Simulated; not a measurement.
# GeBr2: the cost of one run

Computed with an electronic-structure code (DFT PBE, scalar-relativistic, plane waves, PAW, unless a step's input says otherwise).

### 1 The structure to begin with

Symmetry: I4/mmm, No. 139, tetragonal system. Conventional cell: a = 3.794 Å, b = 3.794 Å, c = 13.512 Å, α = 90.00°, β = 90.00°, γ = 90.00°. Around Ge (site symmetry 4/mmm) lie 8 Br at 3.24 Å. Around Br (site symmetry 4mm) lie 4 Ge at 3.24 Å.

Coordinates:

```cif
data_structure
_symmetry_space_group_name_H-M 'P 1'
_symmetry_Int_Tables_number 1
_cell_length_a 7.2692
_cell_length_b 7.2692
_cell_length_c 7.2692
_cell_angle_alpha 149.749
_cell_angle_beta 149.749
_cell_angle_gamma 43.309
_cell_volume 97.23
loop_
_atom_site_label
_atom_site_type_symbol
_atom_site_fract_x
_atom_site_fract_y
_atom_site_fract_z
_atom_site_occupancy
Ge1 Ge 0.00000 0.00000 0.00000 1
Br1 Br 0.36500 0.36500 0.00000 1
Br2 Br 0.63500 0.63500 0.00000 1
```

This is candidate A: LaI2 type (I4/mmm, No. 139).

(A quick probe on a coarse mesh, which set the mesh and smearing, is not shown.)

### 3 Coarse relaxation (candidate A)

input.yaml reads:

```yaml
crystal:
  lattice:
    - [-1.896765021, 1.896765021, 6.7561976908]
    - [1.896765021, -1.896765021, 6.7561976908]
    - [1.896765021, 1.896765021, -6.7561976908]
  atoms:
    - { symbol: Ge, position: [0.0, 0.0, 0.0] }
    - { symbol: Br, position: [0.365, 0.365, 0.0] }
    - { symbol: Br, position: [0.635, 0.635, 0.0] }
basis:
  ecutwfc: 420
kpoints:
  mp_grid: { grid: [6, 6, 6] }
hamiltonian:
  xc: pbe
scf:
  occupations: { method: gaussian, width: 0.1 }
  lower_state_search: "off"
output:
  forces: true
  stress: true
  eigenvalues: true
relax:
  adjacent_minimum: "off"
  f_tol: 0.04
  max_steps: 70
  cell: { stress_tol: 0.4 }
```

Started as:

```bash
$ dft run input.yaml --threads 1 --pin off --max-ram 2560MiB --backend cpu --events-out ev --progress --plain --runs-dir out
```

Q: Estimate wall time and peak memory on 1 thread of Intel Xeon Platinum 8259CL at 2.50GHz (Skylake/Cascade Lake), shared host.

About 34 s, with a peak of 0.43 GiB.
